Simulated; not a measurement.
# Rb2Ba3In: one candidate structure, part 2 of 2

Where does Rb2Ba3In go from the start given, LaAl3Pd2 type (P6/mmm, No. 191)?

DFT PBE, scalar-relativistic, plane waves, PAW. The steps go on from the part before.

### 4 The relaxation

Input file input.yaml:

```yaml
crystal:
  lattice:
    - [8.0119318806, 0.0, 0.0]
    - [-4.0059659403, 6.938536542, 0.0]
    - [0.0, 0.0, 7.4706337491]
  atoms:
    - { symbol: Rb, position: [0.3333333333, 0.6666666667, 0.0] }
    - { symbol: Rb, position: [0.6666666667, 0.3333333333, 0.0] }
    - { symbol: Ba, position: [0.5, 0.0, 0.5] }
    - { symbol: Ba, position: [0.5, 0.5, 0.5] }
    - { symbol: Ba, position: [0.0, 0.5, 0.5] }
    - { symbol: In, position: [0.0, 0.0, 0.0] }
basis:
  ecutwfc: 420
kpoints:
  mp_grid: { grid: [6, 6, 6] }
hamiltonian:
  xc: pbe
scf:
  occupations: { method: gaussian, width: 0.1 }
output:
  forces: true
  stress: true
  eigenvalues: true
relax:
  adjacent_minimum: "off"
  f_tol: 0.01
  max_steps: 80
  cell: { stress_tol: 0.05 }
```

Started as:

```bash
$ dft run input.yaml --threads 1 --pin off --max-ram 2560MiB --backend cpu --events-out ev --progress --plain --runs-dir out
```

Log (excerpt; [...] marks lines left out):

```text
Warning: RAYON_NUM_THREADS=1 ignored (pool sized by the plan → 1); use --threads N
[...]
Pseudopotentials: kind: paw
Pseudopotential: Rb, paw, valence charge 9, recommended cutoff 420 eV (normal), Rb.paw
Pseudopotential: Ba, paw, valence charge 10, recommended cutoff 420 eV (normal), Ba.paw
Pseudopotential: In, paw, valence charge 13, recommended cutoff 420 eV (normal), In.paw
Functional definition: PBE
[...]
Crystal: 6 atoms, lattice volume = 415.301 Å³
Basis set: ecut = 420 eV, 8191 PW (Γ), exchange–correlation on 108×108×100 points (8 copies of the dense FFT grid, shifted against one another)
Bands: 37, of which v1, the nominal top of the filled ones, is band 31 counted from 1 (30 counted from 0)
Symmetry: 24 space group operations
Space group: P6/mmm (ITA 191), of the structure as read, at distance tolerance 7.5e-5 Å
k-points: 28 of 216
[...]
       -0.010294       0.000000       0.000000
        0.000000      -0.010294       0.000000
        0.000000       0.000000      -0.017318
  P = ⅓ Tr σ = -0.0126 GPa (-0.126 kbar)
--- Band table (eV; the first three rows and the last of 28) ---
[...]
--- Relaxed structure (3 steps of the walk, 3 accepted, 1 SCFs on fresh bases) ---
  F+E_penalty+E_count = -29978.49928537 eV   max|allowed force component| = 9.252e-18 eV/Å   (the final SCF, on the basis selected at the relaxed cell)
  cell:  # Å, volume = 413.8505 Å³
    - [7.910392261527364, 0.0, 0.0]
    - [-3.955196130763682, 6.850600652382534, 0.0]
    - [0.0, 0.0, 7.636894465055056]
  atoms:
    - { symbol: Rb, position: [0.33333333333333326, 0.6666666666666666, 0.0] }
    - { symbol: Rb, position: [0.6666666666666667, 0.33333333333333326, 0.0] }
    - { symbol: Ba, position: [0.5, 7.565711469606412e-36, 0.49999999999999994] }
    - { symbol: Ba, position: [0.5, 0.5, 0.49999999999999994] }
    - { symbol: Ba, position: [0.0, 0.5, 0.49999999999999994] }
    - { symbol: In, position: [-3.246984139051368e-35, 9.011388820486618e-36, 0.0] }
```

It took 91 s on 1 thread of Arm Neoverse V2, shared host; peak memory 0.74 GiB.

Step by step:

| step | energy from step 1 (eV/cell) | largest force component (eV/Å) | pressure (GPa) | volume (Å³) |
| --- | --- | --- | --- | --- |
| 1 | 0.0000 | 0.0000 | 0.00 | 415.30 |
| 2 | -0.0027 | 0.0000 | -0.01 | 415.21 |
| 3 | -0.0094 | 0.0000 | -0.01 | 413.85 |
| 4 | -0.0093 | 0.0000 | -0.01 | 413.85 |

Step 1 is the start. Step 4 repeats the geometry before it on a plane-wave basis chosen anew for that cell, so its energy need not be comparable with the rows above.

|  | before | after | change |
| --- | --- | --- | --- |
| a (Å) | 8.012 | 7.910 | -1.3 % |
| b (Å) | 8.012 | 7.910 | -1.3 % |
| c (Å) | 7.471 | 7.637 | +2.2 % |
| volume (Å³/atom) | 69.22 | 68.98 | -0.3 % |
| shortest distance (Å) | 4.006 | 3.955 | -1.3 % |
| space group (0.01 Å) | P6/mmm | P6/mmm | same |

The run keeps the 24 symmetry operations of the start, so it could not have lowered the symmetry.

### 5 Results

This closing draws on all 2 parts. Changes of volume or cell count from the first structure of part 1.

Formation energies count from the elements, computed with the same settings in runs not shown here.

| quantity | value |
| --- | --- |
| cell | a = 7.910 Å, b = 7.910 Å, c = 7.637 Å, α = 90.00°, β = 90.00°, γ = 120.00° |
| space group | P6/mmm (No. 191) |
| volume | 68.98 Å³/atom |
| gap on the mesh | none (metal) |
| formation energy from the elements | +0.449 eV/atom |

**Reading.** The space group stayed P6/mmm, and from the first guess the volume went from 36.57 to 68.98 Å³/atom. The formation energy of +0.45 eV/atom is positive, so the elements lie lower than this structure; another structure of the compound can lie lower.
